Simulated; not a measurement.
**AlAsH₆O₃: search for a transition state**

Aim: find the saddle point of a four-centre ligand exchange that is to form Al1–As6, O2–H5 and break Al1–O2, H5–As6, prove it by its vibrations, and relax downhill on both sides to see what it joins.

Computed with an electronic-structure code, Gaussian basis. Level: PBE0-D4, def2-SVP first, then def2-TZVP.

152 further runs of the same task are left out: 152 set aside as unsound or not needed.

## 1. The system as given

The guess: 11 atoms, charge 0, spin multiplicity 1.

Atoms are counted from 1 here; the program's logs count them from 0.

Bond lengths: Al1–O2 1.807 Å, Al1–O3 1.655 Å, Al1–O4 1.655 Å, Al1–H5 1.744 Å, Al1–As6 2.536 Å, O2–H5 1.189 Å, O2–H7 0.961 Å, O3–H8 0.944 Å, O4–H9 0.944 Å, As6–H10 1.521 Å, As6–H11 1.521 Å. Angles: O2–Al1–O3 110.3°, O2–Al1–O4 110.3°, O2–Al1–H5 39.1°, O2–Al1–As6 91.2°, O3–Al1–O4 128.4°, O3–Al1–H5 115.8°, O3–Al1–As6 104.9°, O4–Al1–H5 115.8°, O4–Al1–As6 104.8°, H5–Al1–As6 52.1°, Al1–O2–H5 67.6°, Al1–O2–H7 168.4°, H5–O2–H7 124.0°, Al1–O3–H8 171.6°, Al1–O4–H9 171.5°, Al1–H5–O2 73.3°, Al1–As6–H10 101.2°, Al1–As6–H11 101.3° and more.

As a file:

```xyz
11
AlAsH6O3
Al    0.1875   -0.5561    0.4625
O     0.8021   -0.3545   -1.2250
O     1.3724   -0.1755    1.5535
O    -0.9134   -1.7903    0.5281
H     0.0493    0.5102   -0.9103
As   -1.2127    1.5491    0.2608
H     1.2268   -0.4108   -2.0851
H     2.0229   -0.0831    2.2309
H    -1.4618   -2.5456    0.6676
H    -1.8527    1.3487   -1.1041
H    -0.2204    2.5079   -0.3789
```

Distances that are to change: Al1–As6 2.54 Å, O2–H5 1.19 Å, Al1–O2 1.81 Å, H5–As6 2.01 Å.

## 2. Relaxing the guess with the reacting distances held

The input, hold/in.yaml:

```yaml
crystal:
  periodic: [false, false, false]
  atoms:
    - {symbol: Al, position_ang: [0.187500, -0.556100, 0.462500]}
    - {symbol: O, position_ang: [0.802100, -0.354500, -1.225000]}
    - {symbol: O, position_ang: [1.372400, -0.175500, 1.553500]}
    - {symbol: O, position_ang: [-0.913400, -1.790300, 0.528100]}
    - {symbol: H, position_ang: [0.049300, 0.510200, -0.910300]}
    - {symbol: As, position_ang: [-1.212700, 1.549100, 0.260800]}
    - {symbol: H, position_ang: [1.226800, -0.410800, -2.085100]}
    - {symbol: H, position_ang: [2.022900, -0.083100, 2.230900]}
    - {symbol: H, position_ang: [-1.461800, -2.545600, 0.667600]}
    - {symbol: H, position_ang: [-1.852700, 1.348700, -1.104100]}
    - {symbol: H, position_ang: [-0.220400, 2.507900, -0.378900]}
basis:
  gaussian: {orbitals: def2-SVP}
hamiltonian: {xc: pbe0, dispersion: d4}
relax: {f_tol: 0.04, max_steps: 150, escape_saddle: false, constraints: [{distance: [0, 5]}, {distance: [1, 4]}, {distance: [0, 1]}, {distance: [4, 5]}]}
```

Launch:

```console
> dft run in.yaml --threads 8 --pin off --events-out ev --progress --plain --max-ram 19148MiB
```

The runs that follow: A starting Hessian; Saddle search in the small basis; Saddle search in triple zeta; Checking the order of the point; Relaxing after a step of 0.30 Å one way along the mode; Relaxing after a step of 0.30 Å the other way along the mode.

Before running it: what results should come out? Wanted: imaginary mode; barrier from the start side; barrier from the end side; energy of the step; pairs that change; zero-point energy at the saddle.

The runs gave:

| quantity | value |
| --- | --- |
| imaginary mode | 1047i cm⁻¹ |
| barrier from the start side | 0.691 eV |
| barrier from the end side | 0.858 eV |
| energy of the step | -0.167 eV |
| pairs that change | Al1–As6 formed, O2–H5 formed, Al1–O2 loosened, H5–As6 broken |
| zero-point energy at the saddle | 1.703 eV |

**Reading.** One imaginary mode, 1047i cm⁻¹, makes this a first-order saddle. The two relaxations end on the structures that were planned. A bond meant to break is only loosened at the end: the products stay bound as an adduct. At PBE0-D4/def2-TZVP the electronic barrier is 0.691 eV, about 27 kT at 298 K, and the step runs 0.167 eV downhill. With so stiff a mode tunnelling counts: Wigner's rough correction is a factor of 2.1 at 298 K. Lower complexes than these ends may exist.

Timing: 160 of the runs behind this (inputs of 3 to 11 atoms) needed 0.3 s to 5.4 min of wall time each (median 3.5 s), on 8 threads of Intel Xeon at 2.5 GHz. Of these: PBE0-D4/def2-SVP (5 runs, 11 atoms), 2 s to 2 min each; PBE0-D4/def2-TZVP relaxation (4 runs, 3 to 8 atoms), 1.7 to 50 s each; PBE0-D4/def2-TZVP vibrational analysis (7 runs, 3 to 11 atoms), 1.3 s to 5.4 min each; PBE0-D4/def2-TZVP (2 runs, 11 atoms), 2.3 to 2.5 min each. This isn't a like-for-like benchmark. The hosts were shared, and the program was a development build.
